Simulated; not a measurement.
Write a Python script for the Python package of the program (0.2.0) that makes the interaction energy of a dimer with the counterpoise correction of CH4OSi, SMILES C1O[SiH2]1. Level of theory (for the species named): PBE0, def2-SVP basis, multiplicity 1, D4 dispersion.

```xyz
7

C    -0.5468   -0.4247   -0.6651
O    -0.0021   -1.0952    0.4002
Si    0.4765    0.4741    0.5210
H    -1.5731   -0.1327   -0.6177
H    -0.1933   -0.5313   -1.6873
H    -0.0906    1.0971    1.7457
H     1.9905    0.5448    0.2575
```

Script `run_dimer.py`:
```python
# -*- coding: utf-8 -*-
"""Interaction energy of two CH4OSi molecules, with the counterpoise correction."""

import dft as az

FIRST = [
    ("C", (-0.5555, -0.415, -0.6586)),
    ("O", (-0.0108, -1.0855, 0.4067)),
    ("Si", (0.4678, 0.4838, 0.5275)),
    ("H", (-1.5818, -0.123, -0.6112)),
    ("H", (-0.202, -0.5216, -1.6808)),
    ("H", (-0.0993, 1.1068, 1.7522)),
    ("H", (1.9818, 0.5545, 0.264)),
]
SECOND = [
    ("C", (-1.3071, 0.2431, 3.7998)),
    ("O", (-1.6244, 1.5589, 3.5787)),
    ("Si", (-2.4939, 1.0651, 4.885)),
    ("H", (-0.3923, 0.0126, 4.3007)),
    ("H", (-1.651, -0.5727, 3.1694)),
    ("H", (-2.0731, 1.8101, 6.1006)),
    ("H", (-3.9807, 1.0179, 4.4929)),
]

def energy(atoms, ghosts=()):
    molecule = az.Crystal.molecule()
    for symbol, xyz in atoms:
        molecule = molecule.atom(symbol, xyz)
    calc = (
        molecule.calculation()
        .basis(gaussian="def2-SVP")
        .functional("pbe0", dispersion="d4")
    )
    deck = calc.input()
    if ghosts:
        deck = deck.set(az.key.basis.gaussian.ghost_atoms, [{"symbol": s, "position_ang": list(xyz)} for s, xyz in ghosts])
    return az.Session.from_dict(deck).plan().execute().report["free_energy_ev"]

# monomers in their own basis and in the basis of the dimer
both = energy(FIRST + SECOND)
alone = energy(FIRST) + energy(SECOND)
ghosted = energy(FIRST, SECOND) + energy(SECOND, FIRST)
print(f"dimer {both:.6f} eV")
print(f"interaction, uncorrected   {(both - alone):8.3f} eV")
print(f"interaction, counterpoise  {(both - ghosted):8.3f} eV")
print(f"basis-set superposition    {(alone - ghosted):8.3f} eV")
```

Output of `python run_dimer.py`:
```text
dimer -22027.569306 eV
interaction, uncorrected     -0.110 eV
interaction, counterpoise    -0.058 eV
basis-set superposition       0.052 eV
```

Uncorrected it is -0.110 eV, with the counterpoise correction -0.058 eV; the difference, 0.05 eV, is the superposition error.

What to keep in mind:
- Total energies depend on the basis set; only differences at equal settings carry meaning.
- The dimer is a generated trial pose of unrelaxed monomers, not a minimum, so the figure is no binding energy, and the basis set is small.
- It ran for 14 s on 1 thread of Arm Neoverse V2 (shared host), peak memory 0.33 GiB.
